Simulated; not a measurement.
# Y2Si2F: a closer look at a trial structure

The task, for Y2Si2F: see whether it has a gap, which orbitals make up the states near it and how charge is shared.

Program: an electronic-structure code. Level of theory: DFT PBE, scalar-relativistic, plane waves, PAW. These are calculated values, not measurements.

1 further run of the same task is left out (set aside as unsound or not needed). Runs told in other sessions of the task aren't counted.

**1. The system as given**

It takes space group I4/mmm (No. 139, tetragonal). Conventional cell: a = 3.573 Å, b = 3.573 Å, c = 15.947 Å, α = 90.00°, β = 90.00°, γ = 90.00°. Y (site symmetry 4mm) is surrounded by 4 Si at 2.86 Å and 4 F at 3.07 Å. Si (site symmetry -4m2) has 4 Si at 2.53 Å and 4 Y at 2.86 Å in its first shell of neighbours. F (site symmetry 4/mmm) has 8 Y at 3.07 Å in its first shell of neighbours.

As a file:

```cif
data_structure
_symmetry_space_group_name_H-M 'I4/mmm'
_symmetry_Int_Tables_number 139
_cell_length_a 3.5727
_cell_length_b 3.5727
_cell_length_c 15.9470
_cell_angle_alpha 90.000
_cell_angle_beta 90.000
_cell_angle_gamma 90.000
_cell_volume 203.56
loop_
_atom_site_label
_atom_site_type_symbol
_atom_site_symmetry_multiplicity
_atom_site_Wyckoff_symbol
_atom_site_fract_x
_atom_site_fract_y
_atom_site_fract_z
_atom_site_occupancy
Y1 Y 4 e 0.00000 0.00000 0.39027 1
Si1 Si 4 d 0.00000 0.50000 0.25000 1
F1 F 2 a 0.00000 0.00000 0.00000 1
```

The cell was relaxed beforehand at this level, from a database cell with other species swapped in; it is a trial structure. At a tolerance of 0.05 Å it has space group I4/mmm (No. 139); it has 20.36 Å³/atom, an uncorrected energy of -0.87 eV/atom over the elements.

**2. Electronic structure at the relaxed geometry**

input.yaml reads:

```yaml
crystal:
  lattice:
    - [-1.7863690917, 1.7863690917, 7.9735185763]
    - [1.7863690917, -1.7863690917, 7.9735185763]
    - [1.7863690917, 1.7863690917, -7.9735185763]
  atoms:
    - { symbol: "Y", position: [0.390269912, 0.390269912, 0.0] }
    - { symbol: "Y", position: [0.609730088, 0.609730088, 0.0] }
    - { symbol: Si, position: [0.75, 0.25, 0.5] }
    - { symbol: Si, position: [0.25, 0.75, 0.5] }
    - { symbol: F, position: [0.0, 0.0, 0.0] }
basis:
  ecutwfc: 420
kpoints:
  mp_grid: { grid: [14, 14, 14] }
  band_path:
    path:
      - [[0.0, 0.0, 0.0], [0.0, 0.0, 0.5], [0.25, 0.25, 0.25], [0.0, 0.5, 0.0], [0.0, 0.0, 0.0], [0.5, 0.5, -0.5], [0.26254823, 0.73745177, -0.26254823]]
      - [[-0.26254823, 0.26254823, 0.26254823], [0.0, 0.0, 0.0]]
      - [[0.0, 0.0, 0.5], [-0.02509645, 0.02509645, 0.5]]
      - [[0.5, 0.5, -0.02509645], [0.5, 0.5, -0.5]]
    npoints: 14
hamiltonian:
  xc: pbe
scf:
  occupations: { method: gaussian, width: 0.1 }
  n_extra_bands: 12
output:
  forces: true
  stress: true
  eigenvalues: true
  populations: true
  dos: { projected: true, de: 0.02, nscf_kmesh: { grid: [17, 17, 17] } }
  bader: true
  write_density: true
  write_potential: true
  elf: true
  volumetric_format: npy
```

On the command line:

```sh
$ dft run input.yaml --threads 1 --pin off --max-ram 2560MiB --backend cpu --events-out ev --progress --plain --runs-dir out
```

Output:

```text
Warning: RAYON_NUM_THREADS=1 ignored (pool sized by the plan → 1); use --threads N
basis.fft_grid_basis auto: the FFT boxes are laid along the combinations [[1, -1, 0], [0, 1, 0], [1, 0, 1]] of the cell's own vectors, 5.053, 8.364 and 3.573 Å long. The dense box has 36×60×24 points. Along the cell's own vectors, as sized, it would have 60×60×60, 4.17 times as many. Of the 16 symmetry operations that the crystal satisfies within crystal.symmetry.tolerance (time reversal apart; of a slab, those that keep its plane) the dense box along the cell's own vectors carries 16, and the one as laid loses 14 of those. basis.fft_grid_basis: typed keeps the cell's own vectors: state it where this run's energies or levels are differenced outside the engine with another run's, or held beside a run that keeps those vectors. Those combinations have planes normal to reciprocal vector 3, as the cell's own vectors have. Each planar average written beside output.write_density, output.write_potential has a row for each plane of the box: 24. The volumetric files lie along those combinations, not along the cell's own vectors: a cube or XSF file states them, and fields.json those of NumPy files.
scf.n_extra_bands = 12 over 19 filled bands (N_el = 37.0): the run solves 31 bands
Engine: dft, x86_64-unknown-linux-gnu
Pseudopotentials: kind: paw
Pseudopotential: Y, paw, valence charge 11, recommended cutoff 420 eV (normal), Y.paw
Pseudopotential: Si, paw, valence charge 4, recommended cutoff 420 eV (normal), Si.paw
Pseudopotential: F, paw, valence charge 7, recommended cutoff 420 eV (normal), F.paw
Functional definition: PBE
  parameter kappa = 0.804
  parameter beta = 0.06672455060314922
  exchange = pbe_x(kappa = kappa, mu = beta*pi^2/3)
  correlation = pbe_c(beta = beta)
Crystal: 5 atoms, lattice volume = 101.778 Å³
Basis set: ecut = 420 eV, 1963 PW (Γ), FFT grids on a1−a2, a2, a1+a3, exchange–correlation on 72×120×48 points (8 copies of the dense FFT grid, shifted against one another)
Bands: 31, of which v1, the nominal top of the filled ones, is band 19 counted from 1 (18 counted from 0)
Symmetry: 16 space group operations
Space group: I4/mmm (ITA 139), of the structure as read, at distance tolerance 4.7e-5 Å
k-points: 244 of 2744
Non-local potential: Y, projectors of the file, l = 0: 3, l = 1: 2, l = 2: 2, l = 3: 1
Non-local potential: Si, projectors of the file, l = 0: 2, l = 1: 2, l = 2: 2
Non-local potential: F, projectors of the file, l = 0: 2, l = 1: 2, l = 2: 1
PAW form: soft (Blöchl's): semilocal exchange-correlation on the pseudo side does not see the compensation charge
PAW one-centre angular grid: Y, 590 points (default); XC on 64 Gauss nodes
PAW one-centre angular grid: Si, 110 points (default); XC on 64 Gauss nodes
PAW one-centre angular grid: F, 110 points (default); XC on 64 Gauss nodes
Initial density: superposition of atomic densities (neutral atoms: chi_scale 0, normalization atom), corrected by the library's trained network
Initial wavefunctions: pseudopotential atomic-orbital guess
Functional: x = pbe(κ = 0.804, μ = 0.2195149727645171), c = pbe(β = 0.06672455060314922)
SCF iter   1: F=—  HF=-9778.939643 eV  |F-HF|=—  |Δ(HF+E_count)|=         —  Δρ=6.29e-3  dr2=3.93e-2  ethr=1.77e-3  ⟨swp⟩=5.6  Hψ=34949  notcnv=0  defer=185
preconditioner: auto → Kerker (q_TF=auto, 2.305 Å⁻¹)  [metal: Δε(μ)=0.005 eV  Ē_g=7.768 eV  σ=0.100 eV  W_gap=0.03  n_scr=20 (ndim 8)  ℏωp=16.0 eV  f_vac=0.000  D(μ)=3.16/eV (n_scr^D=22)]
SCF iter   2: F=—  HF=-9778.933718 eV  |F-HF|=—  |Δ(HF+E_count)|=   5.93e-3  Δρ=2.53e-3  dr2=1.04e-2  ethr=1.06e-4  ⟨swp⟩=1.2  Hψ=9558  notcnv=0  defer=246
SCF iter   3: F=—  HF=-9778.932470 eV  |F-HF|=—  |Δ(HF+E_count)|=   1.25e-3  Δρ=8.45e-4  dr2=2.26e-3  ethr=2.80e-5  ⟨swp⟩=1.2  Hψ=6502  notcnv=0  defer=246
SCF iter   4: F=—  HF=-9778.931899 eV  |F-HF|=—  |Δ(HF+E_count)|=   5.72e-4  Δρ=2.44e-4  dr2=1.87e-4  ethr=6.12e-6  ⟨swp⟩=1.8  Hψ=6882  notcnv=0  defer=246
SCF iter   5: F=—  HF=-9778.931889 eV  |F-HF|=—  |Δ(HF+E_count)|=   9.78e-6  Δρ=8.80e-5  dr2=1.34e-5  ethr=5.05e-7  ⟨swp⟩=1.6  Hψ=6815  notcnv=0  defer=246
SCF iter   6: F=—  HF=-9778.931877 eV  |F-HF|=—  |Δ(HF+E_count)|=   1.16e-5  Δρ=1.82e-5  dr2=5.91e-7  ethr=3.62e-8  ⟨swp⟩=2.0  Hψ=8372  notcnv=0  defer=246
SCF iter   7: F=-9778.931878 eV  HF=-9778.931878 eV  |F-HF|=2.49e-10  |Δ(HF+E_count)|=   1.06e-7  Δρ=4.81e-6  dr2=4.20e-8  ethr=2.70e-10  ⟨swp⟩=12.8  Hψ=48629  notcnv=0
SCF 1 converged in 7 iterations: F = -9778.931878 eV  dr2 = 4.20e-8
NSCF: frozen V_eff on 130 k-points
NSCF: frozen V_eff on 405 k-points
SCF converged after 7 iterations
Free energy (F): -9778.931878 eV
Harris-Foulkes:  -9778.931878 eV  (|F-HF|=2.49e-10)
Internal energy: -9778.915569 eV  (E = F + TS)
E sigma→0 (E₀):  -9778.923723 eV
Entropy (-TS):   -0.016308 eV (-3.262 meV/atom)
Fermi energy:    9.729643 eV
--- Per-component energies (eV) ---
  E_band       = -221.739386
  E_kinetic    = 901.921501
  E_local      = -1878.158829  (includes V_loc(G=0)·N_el)
  E_nonlocal   = 225.314216
  E_hartree    = 651.735242
  E_xc         = -539.693930
  E_vxc        = -597.747589  (∫ρ·V_xc dr)
  E_paw        = -6876.008905  (= ΣΔE_a)
  E_vpaw       = -176.540961  (= ΣTr[D̂ρ^β])
  E_aug_tail   = 0.002041  (compensation charges beyond the density's cutoff)
  E_ewald      = -2264.026905
  E_smearing   = -0.016308  (= −TS)
  E_closure    = 0.000000  (closes the sum)
  Σ components = -9778.931878   (vs F -9778.931878, Δ=0.00e0)
--- Forces (eV/Å), atoms counted from 1 ---
  atom   1  Y      0.00000000     0.00000000     0.00027430
  atom   2  Y      0.00000000     0.00000000    -0.00027430
  atom   3  Si     0.00000000     0.00000000     0.00000000
  atom   4  Si    -0.00000000     0.00000000     0.00000000
  atom   5  F     -0.00000000     0.00000000     0.00000000
  max |Σ_I F_I| component: 8.67e-18 eV/Å
--- Stress (GPa, compression-positive) ---
        0.037390       0.000000       0.000000
        0.000000       0.037390       0.000000
        0.000000       0.000000       0.020804
  P = ⅓ Tr σ = 0.0319 GPa (0.319 kbar)
--- Band table (eV; the first three rows and the last of 244) ---
  k-point 0: bands = ["-33.1576", "-33.1407", "-14.8547", "-13.3293", "-13.1604", "-13.0453", "-13.0453", "-13.0276", "-13.0276", "-1.4583", "3.1727", "3.7235", "3.7235", "5.7722", "7.6551", "7.7432", "7.7432", "7.8728", "8.7460", "9.5905", "10.0540", "11.8844", "11.8844", "12.0936", "13.0610", "13.7254", "14.0152", "14.5604", "14.5604", "15.1557", "16.7439"]
  k-point 1: bands = ["-33.1553", "-33.1384", "-14.8507", "-13.3323", "-13.1571", "-13.0600", "-13.0536", "-13.0433", "-13.0421", "-1.3510", "3.2194", "3.6787", "3.6892", "5.8319", "6.5961", "7.3950", "8.0655", "8.7787", "8.8130", "9.5953", "10.3029", "11.6336", "11.8528", "12.4126", "13.4167", "13.4279", "13.7479", "14.4930", "14.6146", "15.4956", "16.6176"]
  k-point 2: bands = ["-33.1486", "-33.1320", "-14.8391", "-13.3369", "-13.1480", "-13.1008", "-13.0859", "-13.0824", "-13.0807", "-1.0299", "3.3298", "3.5650", "3.5969", "5.5744", "5.9996", "6.7299", "8.6042", "8.9534", "9.5924", "9.7394", "10.7824", "11.2088", "11.7372", "12.5075", "13.1291", "13.3554", "14.1797", "14.3107", "14.8522", "15.1663", "16.0272"]
  k-point 243: bands = ["-33.1571", "-33.1412", "-14.8539", "-13.2960", "-13.1965", "-13.0470", "-13.0470", "-13.0258", "-13.0258", "-1.4358", "3.3303", "3.7221", "3.7221", "5.1056", "7.5739", "7.7235", "7.7235", "8.9707", "9.0402", "9.1157", "9.9237", "11.6434", "12.3153", "12.3153", "13.4275", "13.7210", "13.7210", "13.8448", "13.8822", "15.8149", "15.9234"]
--- Löwdin populations: 5 sites ---
  site symbol       q [e]
     0      Y     10.5685
     1      Y     10.5685
     2     Si      4.0585
     3     Si      4.0585
     4      F      7.5401
  spilling = 0.005569 (of n_electrons = 37.000000)
--- Bader charges: 5 sites ---
  site symbol  charge [e]  shift [e]
     0      Y      1.2911     0.0000
     1      Y      1.2911     0.0000
     2     Si     -0.8009     0.0000
     3     Si     -0.8009     0.0000
     4      F     -0.9803     0.0000
  estimated error of the sums over rays = 5.2e-4 e
```

It took 57 s on 1 thread of AMD EPYC 9R45 (Zen 5), shared host; peak memory 1.1 GiB.

Per atom:

```csv
atom,Löwdin electrons,Bader charge (e),Bader volume (Å³)
Y1,10.57,+1.29,20.7
Y2,10.57,+1.29,20.7
Si3,4.06,-0.80,20.8
Si4,4.06,-0.80,20.8
F5,7.54,-0.98,18.8
```

The Löwdin counts miss 0.21 of the 37 electrons, which the atomic orbitals do not span, so they are no charges.

bands.tsv at the labelled points (eV, zero at the Fermi level; the bands nearest the Fermi level):

| point | band 16 | band 17 | band 18 | band 19 | band 20 | band 21 | band 22 | band 23 |
| --- | --- | --- | --- | --- | --- | --- | --- | --- |
| Γ | -1.99 | -1.99 | -1.86 | -0.98 | -0.14 | 0.32 | 2.15 | 2.15 |
| X | -5.23 | -1.37 | -1.31 | -0.50 | 0.30 | 1.32 | 2.35 | 3.01 |
| P | -5.29 | -1.34 | -1.34 | -0.29 | -0.06 | 1.54 | 2.59 | 2.59 |
| N | -2.27 | -0.20 | -0.17 | 0.14 | 0.24 | 0.89 | 1.60 | 2.42 |
| Γ | -1.99 | -1.99 | -1.86 | -0.98 | -0.14 | 0.32 | 2.15 | 2.15 |
| M | -2.01 | -2.01 | -0.76 | -0.69 | -0.61 | 0.19 | 1.91 | 2.59 |
| S | -2.14 | -0.28 | -0.04 | -0.04 | 0.44 | 0.71 | 1.69 | 2.57 |
| S0 | -2.14 | -0.28 | -0.04 | -0.04 | 0.44 | 0.71 | 1.69 | 2.57 |
| Γ | -1.99 | -1.99 | -1.86 | -0.98 | -0.14 | 0.32 | 2.15 | 2.15 |
| X | -5.23 | -1.37 | -1.31 | -0.50 | 0.30 | 1.32 | 2.35 | 3.01 |
| R | -5.07 | -1.42 | -1.30 | -0.46 | 0.30 | 1.33 | 2.34 | 2.98 |
| G | -5.07 | -1.42 | -1.30 | -0.46 | 0.30 | 1.33 | 2.34 | 2.98 |
| M | -2.01 | -2.01 | -0.76 | -0.69 | -0.61 | 0.19 | 1.91 | 2.59 |

States per cell in windows of 1 eV, from dos.tsv and pdos.tsv (zero at the Fermi level):

```
from  to  total  Y 5s  Y 4d  Si 3s  Si 3p  F 2p
  -8  -7   0.69  0.01  0.10   0.33   0.22  0.02
  -7  -6   6.23  0.15  0.39   0.37   0.23  5.02
  -6  -5   0.85  0.00  0.08   0.15   0.19  0.42
  -5  -4   0.82  0.03  0.11   0.12   0.51  0.02
  -4  -3   1.39  0.11  0.19   0.13   0.88  0.04
  -3  -2   1.75  0.10  0.37   0.10   1.11  0.02
  -2  -1   2.52  0.15  0.93   0.09   1.25  0.02
  -1   0   2.80  0.22  1.78   0.08   0.59  0.03
   0   1   3.70  0.36  2.59   0.04   0.41  0.07
   1   2   3.55  0.26  2.54   0.05   0.39  0.14
   2   3   4.25  0.21  3.29   0.20   0.23  0.10
   3   4   3.56  0.18  2.26   0.28   0.45  0.04
   4   5   4.51  0.31  2.60   0.31   0.75  0.02
```

The solved bands begin to run out at 5.5 eV, so nothing above is shown.

Below -8 eV lie 20 or so more states.

The maps below are laid out on this run's own conventional cell (a, b, c = 3.573, 3.573, 15.947 Å).

Density in a lattice plane of the grid's cell (edges 3.57 and 15.95 Å, at 0.000 of the third edge), which holds Y and Si and F.

Ten even steps from '0' (0.04 e/Å³) to '9' (13.96 e/Å³):
```
000000
000000
000000
000000
000000
000000
100000
210001
000000
000000
000000
210001
100000
000000
000000
000000
000000
000000
000000
910001
```
Columns run along the first of these edges and rows up along the second, over one cell in 6 and 20 even steps from the bottom left corner. Atoms in the plane (fractional): Y at (0.00, 0.39), Y at (0.00, 0.61), Si at (0.50, 0.75), Si at (0.50, 0.25), F at (0.00, 0.00).

ELF in the same plane.

Ten even steps from ' ' (0.05) to '@' (0.87):
```
%%++      ++
    ..--..  
  ..##%%##..
  ::%%@@%%::
..++==**==++
..--@@@@@@--
@@##::%%::##
==@@::--::@@
##==      ==
....      ..
##==      ==
==@@::--::@@
@@##::%%::##
..--@@@@@@--
..++==**==++
  ::%%@@%%::
  ..##%%##..
    ..--..  
%%++      ++
==@@::  ::@@
```
Columns run along the first of these edges and rows up along the second, over one cell in 6 and 20 even steps from the bottom left corner. Atoms in the plane (fractional): Y at (0.00, 0.39), Y at (0.00, 0.61), Si at (0.50, 0.75), Si at (0.50, 0.25), F at (0.00, 0.00).

Both are smooth fields of the valence electrons: close to the nuclei they are not physical.

The highest ELF values outside the cores: 0.88 beside Si, off the lines to its neighbours, 1.0 Å from Si; 0.81 in the shell around F, 0.6 Å from F; 0.77 on the Si–Si line, 1.1 Å from Si.

**3. Variant: dispersion d4, hubbard.sites [{species: Y, l: d, u_eff: 3.0}], hubbard.double_counting fll**

input.yaml reads:

```yaml
crystal:
  lattice:
    - [-1.7863690917, 1.7863690917, 7.9735185763]
    - [1.7863690917, -1.7863690917, 7.9735185763]
    - [1.7863690917, 1.7863690917, -7.9735185763]
  atoms:
    - { symbol: "Y", position: [0.390269912, 0.390269912, 0.0] }
    - { symbol: "Y", position: [0.609730088, 0.609730088, 0.0] }
    - { symbol: Si, position: [0.75, 0.25, 0.5] }
    - { symbol: Si, position: [0.25, 0.75, 0.5] }
    - { symbol: F, position: [0.0, 0.0, 0.0] }
basis:
  ecutwfc: 420
kpoints:
  mp_grid: { grid: [14, 14, 14] }
hamiltonian:
  xc: pbe
  dispersion: d4
  hubbard: { sites: [{ species: "Y", l: d, u_eff: 3.0 }], double_counting: fll }
scf:
  occupations: { method: gaussian, width: 0.1 }
output:
  forces: true
  eigenvalues: true
  stress: true
```

On the command line:

```sh
$ dft run input.yaml --threads 1 --pin off --max-ram 2560MiB --backend cpu --events-out ev --progress --plain --runs-dir out
```

Output, shortened:

```text
Warning: RAYON_NUM_THREADS=1 ignored (pool sized by the plan → 1); use --threads N
[...]
Y: projections on atomic orbitals take those of the free atom [Ar 3d10] 4s2 4p6 4d1 5s2, of charge +0.00 (hamiltonian.pseudopotentials.projection_atoms); the dataset's partial waves leave at most 3.7e-6 of an orbital's norm unspanned inside its sphere
Si: projections on atomic orbitals take those of the free atom [Ne] 3s2 3p2, of charge +0.00 (hamiltonian.pseudopotentials.projection_atoms); the dataset's partial waves leave at most 6.1e-8 of an orbital's norm unspanned inside its sphere
F: projections on atomic orbitals take those of the free atom [He] 2s2 2p5, of charge +0.00 (hamiltonian.pseudopotentials.projection_atoms); the dataset's partial waves leave at most 1.6e-8 of an orbital's norm unspanned inside its sphere
[...]
[... 1 set-up line as earlier in the session ...]
[...]
SCF converged after 12 iterations
Free energy (F): -9775.639399 eV
[...]
E sigma→0 (E₀):  -9775.630860 eV
Entropy (-TS):   -0.017077 eV (-3.415 meV/atom)
Fermi energy:    10.216015 eV
[...]
--- Forces (eV/Å), atoms counted from 1 ---
  atom   1  Y      0.00000000     0.00000000     0.11072770
  atom   2  Y      0.00000000    -0.00000000    -0.11072770
  atom   3  Si     0.00000000     0.00000000     0.00000000
  atom   4  Si     0.00000000     0.00000000     0.00000000
  atom   5  F     -0.00000000     0.00000000     0.00000000
[...]
--- Stress (GPa, compression-positive) ---
        2.019862      -0.000000       0.000000
       -0.000000       2.019862       0.000000
       -0.000000       0.000000       3.387220
  P = ⅓ Tr σ = 2.4756 GPa (24.756 kbar)
--- Band table (eV; the first three rows and the last of 244) ---
[... band rows left out ...]
[...]
Occupation matrices written to <dir>
```

Run time: 26 s. Hardware: 1 thread of AMD EPYC 9R45 (Zen 5), shared host; peak memory 1.2 GiB.

```csv
run,ending,energy change,pressure (GPa),gap (eV),force (eV/Å),cycles,time
step 2,converged,0,0.0,0.00,0.00,7,57 s
variant,converged,+658.5 meV/atom (Hubbard term changed: no physical gain or loss) (dispersion and other settings together),2.5,0.00,0.11,12,26 s
```

Changing the dispersion term, Hubbard U and double counting of the Hubbard term moves the energy by +658.5 meV/atom, and the pressure goes from 0.0 to 2.5 GPa and the largest force goes from 0.00 to 0.11 eV/Å. The U term adds an energy of its own, so the shift says nothing about which run is better.

**4. Results**

```
                 quantity                         value
                      gap                  none (metal)
states at the Fermi level          3.21 per eV per cell
            Bader charges  Y +1.29, Si -0.80, F -0.98 e
```

In words: There is no gap at this level. Of the projected weight within 0.25 eV of the Fermi level, the largest part is Y 4d (72 %). Bader charges reach 1.3 e, so charge transfer in this metal is strong. Spin polarisation is off in the runs that give these values; a magnetic solution could lie lower.
